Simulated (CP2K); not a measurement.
**GFN0-xTB run of C3H7BS (SMILES BC(S)C=C)**

What is the energy difference between two shapes of C3H7BS at GFN0-xTB? 

The calculation is run with CP2K 2026.2.

2 further runs of the same task are left out: 2 set aside as unsound or not needed.

### 1 The system as given

C3H7BS has 12 atoms, charge 0, and is taken as a singlet. As SMILES, `BC(S)C=C`. Geometry: a rough force-field guess. This is one conformer, not always the lowest.

Bond lengths: B1–C2 1.533 Å, C2–S3 1.790 Å, C2–C4 1.530 Å, C4–C5 1.400 Å, B1–H6 1.213 Å, B1–H7 1.217 Å, C2–H8 1.070 Å, S3–H9 1.437 Å, C4–H10 1.010 Å, C5–H11 1.044 Å, C5–H12 1.076 Å. Some angles: B1–C2–S3 107.8°, B1–C2–C4 111.7°, S3–C2–C4 107.3°, C2–C4–C5 117.0°, B1–C2–H8 110.9°, S3–C2–H8 107.2°, C4–C2–H8 111.7°, C2–B1–H6 123.5°, C2–B1–H7 122.5°, C2–S3–H9 96.2°.

### 2 Energy and forces at GFN0-xTB

Contents of gas.inp:

```
&FORCE_EVAL
  METHOD QUICKSTEP
  &DFT
    &QS
      METHOD XTB
      EPS_DEFAULT 1.0E-10
      &XTB
        GFN_TYPE 0
        CHECK_ATOMIC_CHARGES F
      &END XTB
    &END QS
    &POISSON
      PERIODIC NONE
      POISSON_SOLVER ANALYTIC
    &END POISSON
    &SCF
      SCF_GUESS ATOMIC
      EPS_SCF 1.0E-06
      MAX_SCF 150
      ADDED_MOS 4
      &DIAGONALIZATION
        ALGORITHM STANDARD
      &END DIAGONALIZATION
      &MIXING
        METHOD DIRECT_P_MIXING
        ALPHA 0.4
      &END MIXING
    &END SCF
    &PRINT
      &MOMENTS
        PERIODIC F
        REFERENCE COM
        MAX_MOMENT 1
      &END MOMENTS
      &MO ON
        ENERGIES T
        OCCUPATION_NUMBERS T
        NDIGITS 6
        &EACH
          QS_SCF 0
        &END EACH
        ADD_LAST NUMERIC
      &END MO
      &HIRSHFELD OFF
      &END HIRSHFELD
    &END PRINT
  &END DFT
  &SUBSYS
    &CELL
      ABC 10.9 11.1 13.6
      PERIODIC NONE
    &END CELL
    &COORD
      SCALED T
      B    0.42719725   0.58349099   0.53455515
      C    0.49613303   0.46312162   0.53477574
      S    0.62618807   0.47869820   0.61415074
      C    0.54470183   0.43113063   0.43251103
      C    0.46099541   0.38086036   0.36612132
      H    0.38143578   0.62764414   0.60743750
      H    0.41009633   0.64146396   0.45989338
      H    0.44004128   0.39274324   0.56431250
      H    0.55767431   0.48731081   0.70415074
      H    0.63267431   0.44604054   0.41271691
      H    0.49212385   0.35853604   0.29584926
      H    0.36732569   0.36522973   0.38748897
    &END COORD
  &END SUBSYS
  &PRINT
    &FORCES ON
    &END FORCES
  &END PRINT
&END FORCE_EVAL

&GLOBAL
  PROJECT_NAME gas
  RUN_TYPE ENERGY_FORCE
  PRINT_LEVEL MEDIUM
&END GLOBAL
```

Command:

```sh
$ OMP_NUM_THREADS=1 cp2k.psmp gas.inp > gas.out
```

What it wrote:

```text
CP2K| version string:                                       CP2K version 2026.2
[...]
 GLOBAL| Method name                                                        CP2K
[...]
 GLOBAL| Run type                                                   ENERGY_FORCE
[...]
                             - Atoms:                                         12
[...]
                             - Spherical basis functions:                     39
[...]
 Number of electrons:                                                         28
[...]
 TB_DIPOLE| Moment [Debye]         -0.53926570       0.03934015       0.51175173
 TB_DIPOLE| Derivative [a.u.]       0.00000000       0.00000000       0.00000000
[...]
 ENERGY| Total FORCE_EVAL ( QS ) energy [hartree]            -14.748679490712806
 FORCES| Atomic forces [hartree/bohr]
 FORCES|   Atom     x               y               z               |f|
 FORCES|      1 -2.94329465E-02  3.34543398E-02 -8.11013900E-03   4.52908992E-02
 FORCES|      2  1.88630153E-02 -6.01887447E-03 -2.50195247E-02   3.19063757E-02
 FORCES|      3  1.11182476E-02  1.39296992E-03  4.78888489E-02   4.91822900E-02
 FORCES|      4 -1.25336606E-01 -3.98621611E-02 -1.61009021E-02   1.32504701E-01
 FORCES|      5  4.73343520E-02  3.60339622E-02  6.54026818E-02   8.84109614E-02
 FORCES|      6  7.61263914E-03 -9.47625394E-03 -6.22153267E-03   1.36550039E-02
 FORCES|      7  4.96359967E-03 -7.03096317E-03  7.62296212E-03   1.14970134E-02
 FORCES|      8 -9.44922088E-03 -9.78549952E-03 -8.08492296E-05   1.36033199E-02
 FORCES|      9  1.52861905E-02 -1.27715150E-03 -2.67232966E-02   3.08128759E-02
 FORCES|     10  5.65905252E-02  1.16841662E-02 -1.18196531E-02   5.89806026E-02
 FORCES|     11  4.25424156E-03 -7.56980279E-03 -2.62293676E-02   2.76293361E-02
 FORCES|     12 -1.80403730E-03 -1.54473166E-03 -6.09227750E-04   2.45191862E-03
 FORCES| Sum     1.32489505E-16  4.59701721E-17  1.36934734E-16
[...]
```

Wall time 0.45 s (1 thread of Arm Neoverse N1, shared host); peak memory 0.14 GiB.

### 3 The distorted shape, same level

Contents of molecule.inp:

```
&GLOBAL
 PROJECT_NAME molecule
 RUN_TYPE ENERGY_FORCE
 PRINT_LEVEL MEDIUM
&END GLOBAL
&FORCE_EVAL
 METHOD QUICKSTEP
 &DFT
  CHARGE 0
  MULTIPLICITY 1
  &QS
   METHOD XTB
   EPS_DEFAULT 1.0E-10
   &XTB
    GFN_TYPE 0
    CHECK_ATOMIC_CHARGES F
   &END XTB
  &END QS
  &POISSON
   PERIODIC NONE
   POISSON_SOLVER ANALYTIC
  &END POISSON
  &SCF
   SCF_GUESS ATOMIC
   EPS_SCF 1.0E-06
   MAX_SCF 150
   ADDED_MOS 4
   &DIAGONALIZATION
    ALGORITHM STANDARD
   &END DIAGONALIZATION
   &MIXING
    METHOD DIRECT_P_MIXING
    ALPHA 0.4
   &END MIXING
  &END SCF
  &PRINT
   &MOMENTS
    PERIODIC F
    REFERENCE COM
    MAX_MOMENT 1
   &END MOMENTS
   &MO ON
    ENERGIES T
    OCCUPATION_NUMBERS T
    NDIGITS 6
    &EACH
     QS_SCF 0
    &END EACH
    ADD_LAST NUMERIC
   &END MO
   &HIRSHFELD OFF
   &END HIRSHFELD
  &END PRINT
 &END DFT
 &SUBSYS
  &CELL
   ABC [angstrom] 10.9 11.1 13.6
   PERIODIC NONE
  &END CELL
  &COORD
   SCALED T
   B    0.42836844   0.58141622   0.53371809
   C    0.49519761   0.46087018   0.53528485
   S    0.62687789   0.47826667   0.61245221
   C    0.54251312   0.43214604   0.42950824
   C    0.46118248   0.38256847   0.36343566
   H    0.38130927   0.62557766   0.60359419
   H    0.41080009   0.64067414   0.45665831
   H    0.43808917   0.39268063   0.56206566
   H    0.55466211   0.48781495   0.70521272
   H    0.63372697   0.44366081   0.40786500
   H    0.49058064   0.35932586   0.29478728
   H    0.36627303   0.36622450   0.38332625
  &END COORD
 &END SUBSYS
 &PRINT
  &FORCES ON
  &END FORCES
 &END PRINT
&END FORCE_EVAL
```

Command:

```sh
$ OMP_NUM_THREADS=1 cp2k.psmp -i molecule.inp > molecule.out 2>&1
```

What it wrote:

```text
CP2K| version string:                                       CP2K version 2026.2
[...]
 GLOBAL| Method name                                                        CP2K
[...]
 GLOBAL| Run type                                                   ENERGY_FORCE
[...]
                             - Atoms:                                         12
[...]
                             - Spherical basis functions:                     39
[...]
 Number of electrons:                                                         28
[...]
 TB_DIPOLE| Moment [Debye]         -0.44012748      -0.14048918       0.61452095
 TB_DIPOLE| Derivative [a.u.]       0.00000000       0.00000000       0.00000000
[...]
 ENERGY| Total FORCE_EVAL ( QS ) energy [hartree]            -14.744748194175951
 FORCES| Atomic forces [hartree/bohr]
 FORCES|   Atom     x               y               z               |f|
 FORCES|      1 -3.25728764E-02  3.95434939E-02 -1.89955979E-02   5.46398474E-02
 FORCES|      2  3.44944174E-02  7.23963610E-03 -4.73038027E-02   5.89909053E-02
 FORCES|      3  2.64182096E-03 -5.65736318E-04  5.38912612E-02   5.39589410E-02
 FORCES|      4 -8.31656335E-02 -3.28580499E-02 -7.26303455E-03   8.97158052E-02
 FORCES|      5  2.17665359E-02  3.37736514E-02  7.77674755E-02   8.75341182E-02
 FORCES|      6  4.42238447E-03 -5.62327163E-03  1.46448522E-03   7.30228630E-03
 FORCES|      7  6.95449549E-03 -1.10834056E-02  1.30516065E-02   1.84811071E-02
 FORCES|      8 -1.73605415E-02 -2.44655491E-02  7.59599474E-03   3.09459308E-02
 FORCES|      9  2.16098621E-02 -1.89016014E-03 -3.31115909E-02   3.95845462E-02
 FORCES|     10  2.58813921E-02  7.67801226E-03 -3.25506958E-04   2.69982274E-02
 FORCES|     11  1.27966476E-02 -1.19074536E-02 -4.66750144E-02   4.98407324E-02
 FORCES|     12  2.53149544E-03  1.58832745E-04 -9.62757626E-05   2.53829983E-03
 FORCES| Sum     3.55618313E-16  5.85740224E-17  2.04480530E-16
[...]
```

Run time: 0.45 s. Hardware: 1 thread of Arm Neoverse N1, shared host; peak memory 0.14 GiB.

### 4 Results

Level: GFN0-xTB.

| quantity | value |
| --- | --- |
| first shape: total energy | -14.74868 Eh |
| first shape: dipole moment (from atomic charges alone) | 0.74 D |
| first shape: HOMO energy | -10.69 eV |
| first shape: LUMO energy | -7.42 eV |
| first shape: HOMO–LUMO gap | 3.27 eV |
| first shape: dispersion energy | -8.98 kJ/mol |
| first shape: largest force on an atom | 6.814 eV/Å |
| distorted shape: total energy | -14.74475 Eh |
| distorted shape: dipole moment (from atomic charges alone) | 0.77 D |
| distorted shape: HOMO energy | -10.70 eV |
| distorted shape: LUMO energy | -7.28 eV |
| distorted shape: HOMO–LUMO gap | 3.42 eV |
| distorted shape: dispersion energy | -8.98 kJ/mol |
| distorted shape: largest force on an atom | 4.613 eV/Å |
| energy change with the atoms displaced | 0.107 eV |

**Reading.** With the atoms displaced the energy rises by 0.11 eV (2.5 kcal/mol). The first shape isn't relaxed at this level, so the change isn't measured from a minimum. The dipole (first shape) comes from point charges on the atoms alone, without atomic dipoles, so it is partial. The dipole (distorted shape) comes from point charges on the atoms alone, without atomic dipoles, so it is partial.
